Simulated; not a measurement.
# The first electron to leave Og²³⁺

Og²³⁺ stands in [Hg] 5f(5/2: 6, 7/2: 7) 6p(1/2: 2, 3/2: 0). From which sub-shell is an electron easiest to take? Each removal is a run of its own. The parent's configuration is the lowest that an earlier search found at this level.

The numbers are computed with a radial shooting solver on a logarithmic mesh, Libxc functionals (Dirac Kohn-Sham, BLYP, spin-unpolarised, spherical densities, finite nucleus), except any that are marked as measured or tabulated.

### 1 The atom as given

```
element            : oganesson (Z = 118)
charge             : +23
electrons          : 95
configuration      : [Hg] 5f(5/2: 6, 7/2: 7) 6p(1/2: 2, 3/2: 0)
nuclear rms radius : 6.1352 fm
```

In the logs a row gives level, spin channel, occupation and eigenvalue; Etot, Ekin, Encl (electron-nucleus), Eh (Hartree) and Exc are energies, all in hartree; err is the last residual, it the number of iterations.

A shell typed twice in an input gives the lower j, then the higher j.

### 2 The parent, Og²³⁺

From an earlier run at this level the parent has E = -54661.519969 hartree and these outer levels (eV):

| level | occupation | energy (eV) |
| --- | --- | --- |
| 5p3/2 | 4 | -1062.7 |
| 5d3/2 | 4 | -883.49 |
| 5d5/2 | 6 | -839.66 |
| 6s1/2 | 2 | -665.15 |
| 5f5/2 | 6 | -621.89 |
| 6p1/2 | 2 | -614.22 |
| 5f7/2 | 7 | -611.05 |
| 6p3/2 | 0 | -517.86 |

### 3 Remove 5f7/2: [Hg] 5f(5/2: 6, 7/2: 6) 6p(1/2: 2, 3/2: 0)

Settings of this run:

```text
Z 118
configuration [Hg] 5f6 5f6 6p2 6p0
relativity Dirac
functional b88,lyp
spin unpolarised
j_filling energy
nucleus finite rms 6.1352 fm
c 137.035999084
```

What it wrote:

```text
1s1/2   1   2.0000       -8162.58627995
2s1/2   1   2.0000       -1720.64270372
2p1/2   1   2.0000       -1688.31083859
2p3/2   1   4.0000       -1145.19131621
3s1/2   1   2.0000        -481.62856713
3p1/2   1   2.0000        -463.55640781
3p3/2   1   4.0000        -330.93575211
3d3/2   1   4.0000        -300.38446998
3d5/2   1   6.0000        -279.42456133
4s1/2   1   2.0000        -155.45632908
4p1/2   1   2.0000        -146.07661556
4p3/2   1   4.0000        -107.52325979
4d3/2   1   4.0000         -92.47018018
4d5/2   1   6.0000         -86.64140309
4f5/2   1   6.0000         -66.99413469
4f7/2   1   8.0000         -65.24518828
5s1/2   1   2.0000         -56.59216398
5p1/2   1   2.0000         -52.17939670
5p3/2   1   4.0000         -40.47300975
5d3/2   1   4.0000         -33.86997150
5d5/2   1   6.0000         -32.24103097
5f5/2   1   6.0000         -24.20444208
5f7/2   1   6.0000         -23.79680160
6s1/2   1   2.0000         -25.62862012
6p1/2   1   2.0000         -23.73590931
6p3/2   1   0.0000         -20.08085810
Etot -54638.39554796516
Ekin 83620.0930232412
Encl -154606.75262674046
Eh 17113.96872573204
Exc -765.7046701979523
err 9.548639807650351e-09
it 15
```

E − E(parent) = 629.25 eV.

### 4 Remove 6p1/2: [Hg] 5f(5/2: 6, 7/2: 7) 6p(1/2: 1, 3/2: 0)

Input: that of step 3 with these lines changed.

```diff
@@ -1,3 +1,3 @@
 Z 118
-configuration [Hg] 5f6 5f6 6p2 6p0
+configuration [Hg] 5f6 5f7 6p1 6p0
 relativity Dirac
```

What it wrote:

```text
1s1/2   1   2.0000       -8162.45470514
2s1/2   1   2.0000       -1720.40597956
2p1/2   1   2.0000       -1688.09755532
2p3/2   1   4.0000       -1144.93868701
3s1/2   1   2.0000        -481.31878303
3p1/2   1   2.0000        -463.25263255
3p3/2   1   4.0000        -330.62237571
3d3/2   1   4.0000        -300.07225782
3d5/2   1   6.0000        -279.10918344
4s1/2   1   2.0000        -155.16194981
4p1/2   1   2.0000        -145.78168050
4p3/2   1   4.0000        -107.23812242
4d3/2   1   4.0000         -92.18250760
4d5/2   1   6.0000         -86.35577360
4f5/2   1   6.0000         -66.69715389
4f7/2   1   8.0000         -64.94959019
5s1/2   1   2.0000         -56.34191764
5p1/2   1   2.0000         -51.93095792
5p3/2   1   4.0000         -40.25876132
5d3/2   1   4.0000         -33.66338356
5d5/2   1   6.0000         -32.04398250
5f5/2   1   6.0000         -24.02096487
5f7/2   1   7.0000         -23.61766414
6s1/2   1   2.0000         -25.51661116
6p1/2   1   1.0000         -23.63036848
6p3/2   1   0.0000         -20.00559300
Etot -54638.419539319104
Ekin 83602.37078009076
Encl -154612.32586741456
Eh 17137.777213215835
Exc -766.2416652111388
err 1.1448361513182594e-08
it 15
```

E − E(parent) = 628.59 eV.

### 5 Remove 5f5/2: [Hg] 5f(5/2: 5, 7/2: 7) 6p(1/2: 2, 3/2: 0)

Input: that of step 4 with these lines changed.

```diff
@@ -1,3 +1,3 @@
 Z 118
-configuration [Hg] 5f6 5f7 6p1 6p0
+configuration [Hg] 5f5 5f7 6p2 6p0
 relativity Dirac
```

What it wrote:

```text
1s1/2   1   2.0000       -8162.61422741
2s1/2   1   2.0000       -1720.67153119
2p1/2   1   2.0000       -1688.33948421
2p3/2   1   4.0000       -1145.22014843
3s1/2   1   2.0000        -481.65431367
3p1/2   1   2.0000        -463.58278736
3p3/2   1   4.0000        -330.95997624
3d3/2   1   4.0000        -300.41039716
3d5/2   1   6.0000        -279.44998177
4s1/2   1   2.0000        -155.47619015
4p1/2   1   2.0000        -146.09660777
4p3/2   1   4.0000        -107.54254269
4d3/2   1   4.0000         -92.48959677
4d5/2   1   6.0000         -86.66063630
4f5/2   1   6.0000         -67.01341433
4f7/2   1   8.0000         -65.26431343
5s1/2   1   2.0000         -56.60718130
5p1/2   1   2.0000         -52.19431188
5p3/2   1   4.0000         -40.48479133
5d3/2   1   4.0000         -33.88120015
5d5/2   1   6.0000         -32.25151854
5f5/2   1   5.0000         -24.21395797
5f7/2   1   7.0000         -23.80599324
6s1/2   1   2.0000         -25.63375368
6p1/2   1   2.0000         -23.74073836
6p3/2   1   0.0000         -20.08429415
Etot -54637.987745364946
Ekin 83618.97791815418
Encl -154603.54515901522
Eh 17112.247307141133
Exc -765.6678116450386
err 9.573645710351801e-09
it 15
```

E − E(parent) = 640.34 eV.

### 6 Remove 6s1/2: [Xe] 4f14 5d10 5f(5/2: 6, 7/2: 7) 6s1 6p(1/2: 2, 3/2: 0)

Input: that of step 5 with these lines changed.

```diff
@@ -1,3 +1,3 @@
 Z 118
-configuration [Hg] 5f5 5f7 6p2 6p0
+configuration [Xe] 4f14 5d10 5f6 5f7 6s1 6p2 6p0
 relativity Dirac
```

What it wrote:

```text
1s1/2   1   2.0000       -8162.45219737
2s1/2   1   2.0000       -1720.42040978
2p1/2   1   2.0000       -1688.10746931
2p3/2   1   4.0000       -1144.95486190
3s1/2   1   2.0000        -481.34102121
3p1/2   1   2.0000        -463.27390372
3p3/2   1   4.0000        -330.64561134
3d3/2   1   4.0000        -300.09527702
3d5/2   1   6.0000        -279.13264154
4s1/2   1   2.0000        -155.18744804
4p1/2   1   2.0000        -145.80697532
4p3/2   1   4.0000        -107.26386277
4d3/2   1   4.0000         -92.20832542
4d5/2   1   6.0000         -86.38166669
4f5/2   1   6.0000         -66.72326716
4f7/2   1   8.0000         -64.97573884
5s1/2   1   2.0000         -56.36713821
5p1/2   1   2.0000         -51.95605564
5p3/2   1   4.0000         -40.28240478
5d3/2   1   4.0000         -33.68646928
5d5/2   1   6.0000         -32.06648577
5f5/2   1   6.0000         -24.04226641
5f7/2   1   7.0000         -23.63865922
6s1/2   1   1.0000         -25.53186107
6p1/2   1   2.0000         -23.64490263
6p3/2   1   0.0000         -20.01632629
Etot -54636.53293778048
Ekin 83599.87571166233
Encl -154605.8935861408
Eh 17135.665787113125
Exc -766.1808504151409
err 1.1049998176052766e-08
it 15
```

E − E(parent) = 679.93 eV.

### 7 All runs together

| case | final configuration | Δ-SCF (eV) | −ε of the level emptied (eV) |
| --- | --- | --- | --- |
| remove 6p1/2 | [Hg] 5f(5/2: 6, 7/2: 7) 6p(1/2: 1, 3/2: 0) | 628.59 | 614.22 |
| remove 5f7/2 | [Hg] 5f(5/2: 6, 7/2: 6) 6p(1/2: 2, 3/2: 0) | 629.25 | 611.05 |
| remove 5f5/2 | [Hg] 5f(5/2: 5, 7/2: 7) 6p(1/2: 2, 3/2: 0) | 640.34 | 621.89 |
| remove 6s1/2 | [Xe] 4f14 5d10 5f(5/2: 6, 7/2: 7) 6s1 6p(1/2: 2, 3/2: 0) | 679.93 | 665.15 |

The 6p1/2 electron leaves first, at 628.59 eV; the next cheapest, 5f7/2, costs 629.25 eV. 

Timing: 5 timed runs behind this took 0.14 s of wall time each, on one thread (processor not recorded).
